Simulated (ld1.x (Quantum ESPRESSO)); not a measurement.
**Pseudopotential generation for carbon: ultrasoft, PBEsol**

Aim: build the potential from the settings below, then test how well it stands in for the atom: other configurations, scattering, ghost states and the plane-wave cutoff that it needs.

Program: ld1.x (Quantum ESPRESSO) 7.5. Reference atom: PBEsol, scalar-relativistic, spherical and spin-unpolarised. All values are calculated.

### Step 1. Settings

The settings as typed:

- element: carbon (C, Z = 6)
- type: ultrasoft
- frozen core: [He]
- valence charge: 4
- reference configuration: 2s2 2p2
- partial waves: 2s (bound): rcut 1.15, rcutus 1.55 bohr; 2s channel at 1.2 Ry: rcut 1.15, rcutus 1.55 bohr; 2p (bound): rcut 2.25, rcutus 2.60 bohr; 2p channel at 1.45 Ry: rcut 2.25, rcutus 2.60 bohr; 3d channel at -0.05 Ry: rcut 1.90, rcutus 2.55 bohr; 3d channel at 0.7 Ry: rcut 1.90, rcutus 2.55 bohr
- local potential: all-electron potential smoothed inside 1.60 bohr (lloc = -1)
- core correction: a·sin(br)/r model core, default radius (core density twice the valence density)
- augmentation charge: PSQ, inside the norm-conserving radii

The outer shells as boxes (Hund's rule for the drawing; the calculation is spin-unpolarised):

```
[He] core
2s [↑↓]
2p [↑ ][↑ ][  ]
```

### Step 2. Generating the potential

C.in reads:

```
 &input
   title='C', zed=6., rel=1, dft='PBESOL', iswitch=3,
   config='[He] 2s2 2p2 3d-2',
   nld=3, rlderiv=2.85, eminld=-3.0, emaxld=5.0, deld=0.02
 /
 &inputp
   pseudotype=3, tm=.true., lloc=-1, rcloc=1.60,
   nlcc=.true.,
   which_augfun='PSQ', rmatch_augfun_nc=.true.,
   file_pseudopw='C.UPF', file_wfcaegen='ae.wfc', file_wfcncgen='nc.wfc', file_beta='beta', file_chi='chi', file_wfcusgen='us.wfc'
 /
6
2S  1  0   2.00   0.00  1.15  1.55  0.0
2S  1  0   0.00   1.20  1.15  1.55  0.0
2P  2  1   2.00   0.00  2.25  2.60  0.0
2P  2  1   0.00   1.45  2.25  2.60  0.0
3D  3  2  -2.00  -0.05  1.90  2.55  0.0
3D  3  2  -2.00   0.70  1.90  2.55  0.0
 &test
   configts(1)='2s2 2p2'
 /
```

Started as:

```sh
ld1.x < C.in > C.out
```

The output, C.out (without the banner and most projector matrices):

```text
     Program LD1 v.7.5
     --------------------------- All-electron run ----------------------------

     C
     scalar relativistic calculation

     atomic number is  6.00
     dft =PBESOL   lsd =0 sic =0 latt =0  beta=0.20 tr2=1.0E-14
     Exchange-correlation= PBESOL
                           (   1   4  10   8   0   0   0)
     mesh =1073 r(mesh) = 100.30751 a.u. xmin = -7.00 dx = 0.01250
     1 Ry =  13.60569312 eV, c = 137.03599908

     n l     nl                  e(Ry)          e(Ha)          e(eV)
     1 0     1S 1( 2.00)       -19.9949        -9.9975      -272.0447
     2 0     2S 1( 2.00)        -1.0031        -0.5016       -13.6482
     2 1     2P 1( 2.00)        -0.3847        -0.1923        -5.2335

     final scf error:  2.0E-15 reached in  33 iterations

     Etot =     -75.186894 Ry,     -37.593447 Ha,   -1022.969813 eV

     Ekin =      74.940606 Ry,      37.470303 Ha,    1019.618881 eV
     Encl =    -175.649089 Ry,     -87.824544 Ha,   -2389.827600 eV
     Eh   =      35.311091 Ry,      17.655545 Ha,     480.431861 eV
     Exc  =      -9.789502 Ry,      -4.894751 Ha,    -133.192956 eV

     normalization and overlap integrals

     s(1S/1S) =  1.000000  <r> =   0.2713  <r2> =    0.0998  r(max) =   0.1752
     s(2S/2S) =  1.000000  <r> =   1.5764  <r2> =    3.0088  r(max) =   1.2162
     s(2P/2P) =  1.000000  <r> =   1.7996  <r2> =    4.2490  r(max) =   1.2011

     ------------------------ End of All-electron run ------------------------

     --------------------- Generating US pseudopotential ---------------------

      Generating local potential from pseudized AE potential:
      Matching radius rcloc =   1.6000

      Local pseudo, rcloc= 1.581 Estimated cut-off energy=     9.69 Ry

      Computing core charge for nlcc:

       r > 0.52 : true rho core
       r < 0.52 : rho core = a sin(br)/r    a=   4.41  b=   5.02

      Integrated core pseudo-charge :   0.64
      Wfc-us  2S rcutus= 1.542  Estimated cut-off energy=    19.65 Ry
      Wfc-us  2S rcutus= 1.542  Estimated cut-off energy=    27.73 Ry
      Wfc-us  2P rcutus= 2.607  Estimated cut-off energy=    11.79 Ry
      Wfc-us  2P rcutus= 2.607  Estimated cut-off energy=    10.23 Ry
      Wfc-us  3D rcutus= 2.543  Estimated cut-off energy=    15.68 Ry
      Wfc-us  3D rcutus= 2.543  Estimated cut-off energy=    16.42 Ry

     Q pseudized with Bessel functions
     Expected ecutrho=     198.0172 due to l1=  0   l2=  2

     ------------------- End of pseudopotential generation -------------------

     [... the all-electron block is printed once more ...]


     Computing logarithmic derivative in   2.86340
     Computing logarithmic derivative in   2.86340
     Computing the partial wave expansion
     R is outside the sphere for l=    0 j= 0.00
     R is outside the sphere for l=    0 j= 0.00
     R is outside the sphere for l=    1 j= 0.00
     R is outside the sphere for l=    1 j= 0.00
     R is outside the sphere for l=    2 j= 0.00
     R is outside the sphere for l=    2 j= 0.00

     ---------------------- Testing the pseudopotential ----------------------

     C
     scalar relativistic calculation

     atomic number is  6.00   valence charge is  4.00
     dft =PBESOL   lsd =0 sic =0 latt =0  beta=0.20 tr2=1.0E-14
     mesh =1073 r(mesh) = 100.30751 xmin = -7.00 dx = 0.01250

     n l     nl             e AE (Ry)        e PS (Ry)    De AE-PS (Ry)
     1 0     2S   1( 2.00)       -1.00312       -1.00313        0.00000
     2 1     2P   1( 2.00)       -0.38465       -0.38465        0.00000

     eps = 1.9E-15  iter =  3

     Etot =     -75.186894 Ry,     -37.593447 Ha,   -1022.969813 eV
     Etotps =   -11.638406 Ry,      -5.819203 Ha,    -158.348577 eV

     Ekin =       3.844118 Ry,       1.922059 Ha,      52.301888 eV
     Encl =     -22.257198 Ry,     -11.128599 Ha,    -302.824610 eV
     Ehrt =       8.688515 Ry,       4.344258 Ha,     118.213272 eV
     Ecxc =      -3.865275 Ry,      -1.932638 Ha,     -52.589749 eV
     (Ecc =      -0.950676 Ry,      -0.475338 Ha,     -12.934606 eV)
     Epseu=       1.951435 Ry,       0.975717 Ha,      26.550621 eV

     ---------------------- End of pseudopotential test ----------------------
```

Wall time 0.84 s (1 thread of Neoverse-V2, shared host). (Generation and the later configuration tests together.)

All-electron and pseudo partial waves u(r) = r·R(r), from the program's wave files:

| r (bohr) | 2p AE | 2p PS | 2s AE | 2s PS |
| --- | --- | --- | --- | --- |
| 0.130 | 0.0733 | 0.0098 | -0.3491 | 0.1678 |
| 0.260 | 0.2100 | 0.0387 | -0.2260 | 0.3274 |
| 0.390 | 0.3478 | 0.0844 | 0.0251 | 0.4712 |
| 0.520 | 0.4654 | 0.1438 | 0.2757 | 0.5936 |
| 0.650 | 0.5578 | 0.2127 | 0.4822 | 0.6907 |
| 0.780 | 0.6259 | 0.2864 | 0.6349 | 0.7614 |
| 0.910 | 0.6713 | 0.3601 | 0.7362 | 0.8064 |
| 1.040 | 0.6972 | 0.4291 | 0.7938 | 0.8283 |
| 1.170 | 0.7072 | 0.4897 | 0.8169 | 0.8308 |
| 1.300 | 0.7048 | 0.5386 | 0.8139 | 0.8178 |
| 1.430 | 0.6931 | 0.5741 | 0.7923 | 0.7926 |
| 1.560 | 0.6744 | 0.5954 | 0.7578 | 0.7578 |
| 1.690 | 0.6509 | 0.6028 | 0.7152 | 0.7152 |
| 1.820 | 0.6240 | 0.5980 | 0.6680 | 0.6680 |
| 1.950 | 0.5950 | 0.5830 | 0.6185 | 0.6185 |
| 2.080 | 0.5648 | 0.5605 | 0.5688 | 0.5688 |
| 2.210 | 0.5341 | 0.5332 | 0.5201 | 0.5201 |
| 2.340 | 0.5036 | 0.5036 | 0.4733 | 0.4733 |
| 2.470 | 0.4735 | 0.4735 | 0.4290 | 0.4290 |
| 2.600 | 0.4442 | 0.4442 | 0.3875 | 0.3875 |
| 2.730 | 0.4159 | 0.4159 | 0.3490 | 0.3490 |
| 2.860 | 0.3887 | 0.3887 | 0.3135 | 0.3135 |
| 2.990 | 0.3629 | 0.3629 | 0.2810 | 0.2810 |
| 3.120 | 0.3383 | 0.3383 | 0.2514 | 0.2514 |
| 3.250 | 0.3151 | 0.3151 | 0.2246 | 0.2246 |
| 3.380 | 0.2933 | 0.2933 | 0.2003 | 0.2003 |

### Step 3. Transferability test

C.test.in reads:

```
 &input
   title='C', zed=6., rel=1, dft='PBESOL', iswitch=2,
   config='[He] 2s2 2p2 3d-2'
 /
 &test
   file_pseudo='C.UPF', nconf=8,
   configts(1)='2s2 2p2',
   configts(2)='2s2 2p1',
   configts(3)='2s2 2p0',
   configts(4)='2s1 2p0',
   configts(5)='2s2 2p2.3',
   configts(6)='2s0 2p4',
   configts(7)='2s2 2p1.5',
   configts(8)='2s1 2p2'
 /
```

Started as:

```sh
ld1.x < C.test.in > C.test.out
```

C.test.out, the pseudopotential blocks:

```text
     ---------------------- Testing the pseudopotential ----------------------

     C
     scalar relativistic calculation

     atomic number is  6.00   valence charge is  4.00
     dft =PBESOL   lsd =0 sic =0 latt =0  beta=0.20 tr2=1.0E-14
     mesh =1073 r(mesh) = 100.30751 xmin = -7.00 dx = 0.01250

     n l     nl             e AE (Ry)        e PS (Ry)    De AE-PS (Ry)
     1 0     2S   1( 2.00)       -1.00312       -1.00313        0.00000
     2 1     2P   1( 2.00)       -0.38465       -0.38465        0.00000

     eps = 1.9E-15  iter =  3

     Etot =     -75.186895 Ry,     -37.593447 Ha,   -1022.969814 eV
     Etotps =   -11.638406 Ry,      -5.819203 Ha,    -158.348577 eV

     Ekin =       3.844118 Ry,       1.922059 Ha,      52.301888 eV
     Encl =     -22.257198 Ry,     -11.128599 Ha,    -302.824610 eV
     Ehrt =       8.688515 Ry,       4.344258 Ha,     118.213272 eV
     Ecxc =      -3.865275 Ry,      -1.932638 Ha,     -52.589749 eV
     (Ecc =      -0.950676 Ry,      -0.475338 Ha,     -12.934606 eV)
     Epseu=       1.951435 Ry,       0.975717 Ha,      26.550621 eV

     ---------------------- End of pseudopotential test ----------------------

     ---------------------- Testing the pseudopotential ----------------------

     C
     [...]
     n l     nl             e AE (Ry)        e PS (Ry)    De AE-PS (Ry)
     1 0     2S   1( 2.00)       -1.88303       -1.87997       -0.00306
     2 1     2P   1( 1.00)       -1.24262       -1.23696       -0.00566  !

     eps = 1.5E-15  iter =  7

     Etot =     -74.393944 Ry,     -37.196972 Ha,   -1012.181172 eV
     Etotps =   -10.847602 Ry,      -5.423801 Ha,    -147.589150 eV
     dEtot_ae =       0.792950 Ry
     dEtot_ps =       0.790803 Ry,   Delta E=       0.002147 Ry

     [...]
     ---------------------- End of pseudopotential test ----------------------

     ---------------------- Testing the pseudopotential ----------------------

     C
     [...]
     n l     nl             e AE (Ry)        e PS (Ry)    De AE-PS (Ry)
     1 0     2S   1( 2.00)       -2.95303       -2.93975       -0.01328  !
     2 1     2P   1( 0.00)       -2.32081       -2.29911       -0.02169  !

     eps = 1.8E-15  iter =  7

     Etot =     -72.628609 Ry,     -36.314305 Ha,    -988.162571 eV
     Etotps =    -9.094847 Ry,      -4.547423 Ha,    -123.741694 eV
     dEtot_ae =       2.558285 Ry
     dEtot_ps =       2.543559 Ry,   Delta E=       0.014726 Ry

     [...]
     ---------------------- End of pseudopotential test ----------------------

     ---------------------- Testing the pseudopotential ----------------------

     C
     [...]
     n l     nl             e AE (Ry)        e PS (Ry)    De AE-PS (Ry)
     1 0     2S   1( 1.00)       -4.10371       -4.08229       -0.02142  !
     2 1     2P   1( 0.00)       -3.51170       -3.47008       -0.04162  !

     eps = 9.1E-15  iter =  7

     Etot =     -69.103328 Ry,     -34.551664 Ha,    -940.198681 eV
     Etotps =    -5.586690 Ry,      -2.793345 Ha,     -76.010796 eV
     dEtot_ae =       6.083566 Ry
     dEtot_ps =       6.051715 Ry,   Delta E=       0.031851 Ry

     [...]
     ---------------------- End of pseudopotential test ----------------------

     ---------------------- Testing the pseudopotential ----------------------

     C
     [...]
     n l     nl             e AE (Ry)        e PS (Ry)    De AE-PS (Ry)
     1 0     2S   1( 2.00)       -0.78843       -0.78854        0.00011
     2 1     2P   1( 2.30)       -0.18085       -0.18124        0.00039

     eps = 1.3E-15  iter =  9

     Etot =     -75.270981 Ry,     -37.635490 Ha,   -1024.113863 eV
     Etotps =   -11.722565 Ry,      -5.861283 Ha,    -159.493628 eV
     dEtot_ae =      -0.084086 Ry
     dEtot_ps =      -0.084160 Ry,   Delta E=       0.000074 Ry

     [...]
     ---------------------- End of pseudopotential test ----------------------

     ---------------------- Testing the pseudopotential ----------------------

     C
     [...]
     n l     nl             e AE (Ry)        e PS (Ry)    De AE-PS (Ry)
     1 0     2S   1( 0.00)       -1.06630       -1.07057        0.00427
     2 1     2P   1( 4.00)       -0.44496       -0.44749        0.00253

     eps = 2.7E-16  iter =  9

     Etot =     -73.946776 Ry,     -36.973388 Ha,   -1006.097138 eV
     Etotps =   -10.396551 Ry,      -5.198275 Ha,    -141.452276 eV
     dEtot_ae =       1.240119 Ry
     dEtot_ps =       1.241855 Ry,   Delta E=      -0.001736 Ry

     [...]
     ---------------------- End of pseudopotential test ----------------------

     ---------------------- Testing the pseudopotential ----------------------

     C
     [...]
     n l     nl             e AE (Ry)        e PS (Ry)    De AE-PS (Ry)
     1 0     2S   1( 2.00)       -1.41543       -1.41454       -0.00089
     2 1     2P   1( 1.50)       -0.78268       -0.78084       -0.00184

     eps = 1.2E-15  iter =  7

     Etot =     -74.897854 Ry,     -37.448927 Ha,   -1019.037222 eV
     Etotps =   -11.349747 Ry,      -5.674873 Ha,    -154.421173 eV
     dEtot_ae =       0.289040 Ry
     dEtot_ps =       0.288659 Ry,   Delta E=       0.000381 Ry

     [...]
     ---------------------- End of pseudopotential test ----------------------

     ---------------------- Testing the pseudopotential ----------------------

     C
     [...]
     n l     nl             e AE (Ry)        e PS (Ry)    De AE-PS (Ry)
     1 0     2S   1( 1.00)       -1.89098       -1.89281        0.00183
     2 1     2P   1( 2.00)       -1.25063       -1.24905       -0.00157

     eps = 1.4E-15  iter =  7

     Etot =     -73.753535 Ry,     -36.876768 Ha,   -1003.467967 eV
     Etotps =   -10.204207 Ry,      -5.102104 Ha,    -138.835311 eV
     dEtot_ae =       1.433359 Ry
     dEtot_ps =       1.434199 Ry,   Delta E=      -0.000839 Ry

     [...]
     ---------------------- End of pseudopotential test ----------------------
```

The tests as a table, with energies relative to 2s2 2p2.

| valence configuration | charge | ΔE all-electron (eV) | error AE − PS (meV) |
| --- | --- | --- | --- |
| 2s2 2p1 | +1 | 10.789 | +29 |
| 2s2 2p0 | +2 | 34.807 | +200 |
| 2s1 2p0 | +3 | 82.771 | +433 |
| 2s2 2p2.3 | -0.3 | -1.144 | +1.0 |
| 2s0 2p4 | 0 | 16.873 | -24 |
| 2s2 2p1.5 | +0.5 | 3.933 | +5.2 |
| 2s1 2p2 | +1 | 19.502 | -11 |

### Step 4. Does it scatter like the atom?

Taken from the files of the generation run. The phase is arctan(r·u′/u) with u = r·R, unwrapped, with energies in Ry. A pole is an energy at which the radial function vanishes at the test radius. The pseudo phase is shifted by a multiple of π to meet the all-electron one at the reference energy. Levels narrower than the energy grid can be missing from the poles. Left out: d, where the overlap operator is not positive , so their phases aren't trusted. The last column is the largest difference on the grid between −1 and +1 Ry.

| channel | radius (bohr) | reference (Ry) | poles AE | poles PS | window around the reference with phases within 0.05 rad (Ry) | largest difference near zero (rad) |
| --- | --- | --- | --- | --- | --- | --- |
| s | 2.86 | -1.00 | -0.79, 3.72 | -0.79, 3.72 | the whole range | 0.000 |
| p | 2.86 | -0.38 | -0.11, 3.69 | -0.11, 3.43 | below 3.9 | 0.003 |

Phases (rad) along the scan:

```csv
E (Ry),p AE,p PS,s AE,s PS
-3.00,1.362,1.361,1.346,1.346
-2.52,1.340,1.339,1.316,1.316
-2.04,1.309,1.308,1.265,1.265
-1.56,1.259,1.258,1.134,1.134
-1.08,1.151,1.148,-0.704,-0.704
-0.60,0.513,0.509,-1.687,-1.687
-0.12,-1.559,-1.560,-1.837,-1.837
0.36,-1.812,-1.814,-1.995,-1.995
0.84,-2.034,-2.036,-2.337,-2.337
1.32,-2.624,-2.625,-3.371,-3.371
1.80,-3.933,-3.938,-4.215,-4.215
2.28,-4.410,-4.421,-4.478,-4.478
2.76,-4.572,-4.588,-4.594,-4.595
3.24,-4.658,-4.682,-4.663,-4.663
3.72,-4.716,-4.756,-4.712,-4.713
4.20,-4.766,-4.838,-4.754,-4.755
4.68,-4.817,-4.976,-4.795,-4.797
```

### Step 5. Cutoff and ghost test in a Bessel basis

A separate test, outside the generator: the pseudo-atom's Hamiltonian at the reference potential is diagonalised in spherical Bessel functions j_l(qr) that vanish at 20 bohr, with q² up to the cutoff.

No cutoffs are read. The overlap operator is not positive in d (lowest eigenvalue -0.217), so the test is not defined there. The ghost test is not conclusive.

### Step 6. What came out

| quantity | value |
| --- | --- |
| cutoffs | not determined |
| bound ghosts | not determined |
| largest test error (AE − PS) | +433 meV, for 2s1 2p0 |
| largest phase difference near zero energy, channels read | 0.003 rad |
| lowest eigenvalue of the overlap (Bessel basis) | -0.217 (d) |
| density cutoff estimated by the generator | 198 Ry |

What this shows: The overlap operator is not positive definite in d, so a plane-wave run would break down once the basis is large enough. The worst unpolarised test, 2s1 2p0, is off by 433 meV on 82.8 eV; by total energies transferability rates as poor. That test lies far up in energy; among those under 40 eV, nearer to bonding, the largest error is 200 meV. No cutoffs are read. Ghosts could not be judged. Near zero energy the phases of the channels with partial waves that could be evaluated agree within 0.003 rad. These are tests on the free atom; a crystal test is still owed.
